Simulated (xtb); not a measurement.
# GFN2-xTB run of C5H10Si (SMILES C=C1C[Si]1(C)C)

Aim: the vertical singlet–triplet gap of C5H10Si at GFN2-xTB, from 2 runs. 

Program for the calculation: xtb 6.7.1.

12 further runs of the same task are left out: 12 set aside as unsound or not needed.

**1. The molecule**

The species is C5H10Si (16 atoms), meant as a singlet with charge 0. SMILES: `C=C1C[Si]1(C)C`. The shape is that of a GFN2-xTB optimisation.

Bond lengths: C1–C2 1.314 Å, C2–C3 1.515 Å, C2–Si4 1.863 Å, C3–Si4 1.905 Å, Si4–C5 1.895 Å, Si4–C6 1.895 Å, C1–H7 1.082 Å, C1–H8 1.079 Å, C3–H9 1.083 Å, C3–H10 1.083 Å, C5–H11 1.086 Å, C5–H12 1.087 Å, C5–H13 1.085 Å, C6–H14 1.086 Å, C6–H15 1.086 Å, C6–H16 1.085 Å. Some angles: C1–C2–C3 135.9°, C1–C2–Si4 156.3°, C3–C2–Si4 67.8°, C2–C3–Si4 64.8°, C2–Si4–C3 47.4°, C2–Si4–C5 120.1°, C2–Si4–C6 120.2°, C3–Si4–C5 119.0°, C3–Si4–C6 119.1°, C5–Si4–C6 114.7°.

**2. Energy and forces at GFN2-xTB**

File mol.xyz:

```xyz
16

C      0.28466    -1.60138    -2.08240
C      0.39678    -0.70766    -1.12597
C      1.43070     0.31909    -0.71113
Si    -0.12564     0.24814     0.38494
C     -1.41687     1.62737     0.23775
C     -0.00874    -0.54622     2.10162
H      1.05578    -1.74272    -2.82867
H     -0.57951    -2.24160    -2.17169
H      2.37816    -0.08497    -0.37566
H      1.58959     1.12784    -1.41410
H     -2.41520     1.25318     0.44613
H     -1.21385     2.43243     0.93870
H     -1.42044     2.04694    -0.76282
H     -0.94856    -1.01379     2.38119
H      0.23094     0.19297     2.86090
H      0.76221    -1.30963     2.12121
```

Started as:

```
$ xtb mol.xyz --gfn 2 --json --grad > out.txt 2> xtb.err
```

Log:

```text
* xtb version 6.7.1
[...]
          :  # basis functions                  40          :
[...]
          :  # electrons                        34          :
[...]
          :  Hamiltonian                  GFN2-xTB          :
[...]
          :  net charge                          0          :
          :  unpaired electrons                  0          :
[...]
   *** convergence criteria satisfied after 14 iterations ***
[...]
         ::                     SUMMARY                     ::
         :::::::::::::::::::::::::::::::::::::::::::::::::::::
         :: total energy             -17.417343091163 Eh    ::
         :: gradient norm              0.000672554993 Eh/a0 ::
         :: HOMO-LUMO gap              3.610638611277 eV    ::
         ::.................................................::
         :: SCC energy               -17.714808602284 Eh    ::
         :: -> isotropic ES            0.020153950455 Eh    ::
         :: -> anisotropic ES          0.004784616106 Eh    ::
         :: -> anisotropic XC          0.011870659025 Eh    ::
         :: -> dispersion             -0.009583802904 Eh    ::
         :: repulsion energy           0.297465511122 Eh    ::
         :: add. restraining           0.000000000000 Eh    ::
         :: total charge               0.000000000000 e     ::
         :::::::::::::::::::::::::::::::::::::::::::::::::::::
[...]
        17        2.0000           -0.3404929              -9.2653 (HOMO)
        18                         -0.2078044              -5.6546 (LUMO)
[...]
     #   Z          covCN         q      C6AA      α(0)
     1   6 C        2.833    -0.091    30.274     9.016
     2   6 C        2.836    -0.090    30.254     9.014
     3   6 C        3.701    -0.167    23.931     6.995
     4  14 Si       3.505     0.445   101.800    19.513
     5   6 C        3.650    -0.192    24.632     7.129
     6   6 C        3.650    -0.191    24.632     7.129
     7   1 H        0.925     0.032     2.554     2.499
     8   1 H        0.926     0.025     2.657     2.549
     9   1 H        0.925     0.024     2.676     2.558
    10   1 H        0.925     0.024     2.675     2.558
    11   1 H        0.925     0.028     2.609     2.526
    12   1 H        0.925     0.030     2.580     2.512
    13   1 H        0.925     0.032     2.558     2.501
    14   1 H        0.925     0.028     2.608     2.525
[...]
molecular dipole:
                 x           y           z       tot (Debye)
 q only:       -0.220       0.155       0.349
   full:       -0.282       0.230       0.483       1.538
molecular quadrupole (traceless):
[...]
          | TOTAL ENERGY              -17.417343091163 Eh   |
          | GRADIENT NORM               0.000672554993 Eh/α |
          | HOMO-LUMO GAP               3.610638611277 eV   |
           -------------------------------------------------
[...]
```

Standard error:

```text
normal termination of xtb
```

It took 0.11 s on 1 thread of AMD EPYC, shared host.

**3. The triplet**

File input.inp:

```
$chrg 0
$spin 2
$end
```

File coord:

```
$coord
      0.537929438636     -3.026169621453     -3.935165681921  c
      0.749805531729     -1.337283589353     -2.127774924545  c
      2.703631166502      0.602992709107     -1.343840939005  c
     -0.237425190298      0.468916640565      0.727431174413  si
     -2.677496254199      3.075283603432      0.449282386130  c
     -0.016516206329     -1.032206203793      3.971486218036  c
      1.995135047857     -3.293263511908     -5.345411596945  h
     -1.095115186482     -4.236010080961     -4.103899327589  h
      4.494071080540     -0.160570028809     -0.709894515977  h
      3.003889750444      2.131308712398     -2.672261712833  h
     -4.564066536196      2.368166984859      0.843063515979  h
     -2.293844056377      4.596626517323      1.773885913186  h
     -2.684242576463      3.868155993541     -1.441520882387  h
     -1.792518612775     -1.915785447884      4.499796950698  h
      0.436413351221      0.364660450269      5.406317469942  h
      1.440368149451     -2.474842024594      4.008505952817  h
$end
```

Started as:

```
$ xtb coord --grad --json --input input.inp | tee out.txt
```

Log:

```text
* xtb version 6.7.1
[...]
          :  # basis functions                  40          :
[...]
          :  # electrons                        34          :
[...]
          :  Hamiltonian                  GFN2-xTB          :
[...]
          :  net charge                          0          :
          :  unpaired electrons                  2          :
[...]
   *** convergence criteria satisfied after 18 iterations ***
[...]
         ::                     SUMMARY                     ::
         :::::::::::::::::::::::::::::::::::::::::::::::::::::
         :: total energy             -17.273899097185 Eh    ::
         :: gradient norm              0.117553006760 Eh/a0 ::
         :: HOMO-LUMO gap              0.373886440724 eV    ::
         ::.................................................::
         :: SCC energy               -17.571364608299 Eh    ::
         :: -> isotropic ES            0.023572607081 Eh    ::
         :: -> anisotropic ES          0.006037012781 Eh    ::
         :: -> anisotropic XC          0.009648788659 Eh    ::
         :: -> dispersion             -0.009540265487 Eh    ::
         :: repulsion energy           0.297465511114 Eh    ::
         :: add. restraining           0.000000000000 Eh    ::
         :: total charge               0.000000000000 e     ::
         :::::::::::::::::::::::::::::::::::::::::::::::::::::
[...]
        18        0.9993           -0.1893455              -5.1524 (HOMO)
        19        0.0007           -0.1756054              -4.7785 (LUMO)
[...]
     #   Z          covCN         q      C6AA      α(0)
     1   6 c        2.833    -0.176    32.593     9.355
     2   6 c        2.836    -0.090    30.240     9.012
     3   6 c        3.701    -0.131    23.181     6.885
     4  14 si       3.505     0.461   101.373    19.472
     5   6 c        3.650    -0.198    24.778     7.150
     6   6 c        3.650    -0.198    24.778     7.150
     7   1 h        0.925     0.048     2.351     2.398
     8   1 h        0.926     0.006     2.951     2.687
     9   1 h        0.925     0.029     2.596     2.520
    10   1 h        0.925     0.029     2.596     2.520
    11   1 h        0.925     0.032     2.564     2.504
    12   1 h        0.925     0.033     2.550     2.497
    13   1 h        0.925     0.046     2.376     2.410
    14   1 h        0.925     0.032     2.562     2.503
[...]
molecular dipole:
                 x           y           z       tot (Debye)
 q only:       -0.101       0.500       0.661
   full:       -0.251       0.723       1.034       3.271
molecular quadrupole (traceless):
[...]
          | TOTAL ENERGY              -17.273899097185 Eh   |
          | GRADIENT NORM               0.117553006760 Eh/α |
          | HOMO-LUMO GAP               0.373886440724 eV   |
           -------------------------------------------------
[...]
```

Standard error:

```text
normal termination of xtb
```

Wall time 0.14 s (1 thread of AMD EPYC, shared host).

**4. What came out**

At GFN2-xTB:

| quantity | value |
| --- | --- |
| singlet: total energy | -17.41734 Eh |
| singlet: dipole moment | 1.54 D |
| singlet: HOMO energy | -9.27 eV |
| singlet: LUMO energy | -5.65 eV |
| singlet: HOMO–LUMO gap | 3.61 eV |
| singlet: dispersion energy | -25.16 kJ/mol |
| singlet: largest force on an atom | 0.016 eV/Å |
| singlet: mean polarisability (D4 model) | 84.0 bohr³ |
| triplet: total energy | -17.27390 Eh |
| triplet: dipole moment | 3.27 D |
| triplet: HOMO energy (partly filled) | -5.15 eV |
| triplet: LUMO energy | -4.78 eV |
| triplet: dispersion energy | -25.05 kJ/mol |
| triplet: largest force on an atom | 4.394 eV/Å |
| triplet: mean polarisability (D4 model) | 84.0 bohr³ |
| vertical energy of the triplet above the singlet | 3.903 eV |

**Reading.** The method runs without spin polarisation, so open shells lack the exchange term that lowers high spin: such gaps come out too high and can have the wrong sign. At this shape the triplet lies 3.90 eV (377 kJ/mol) above the singlet. Mulliken charges (singlet) run from -0.19 on C5 to +0.44 on Si4.
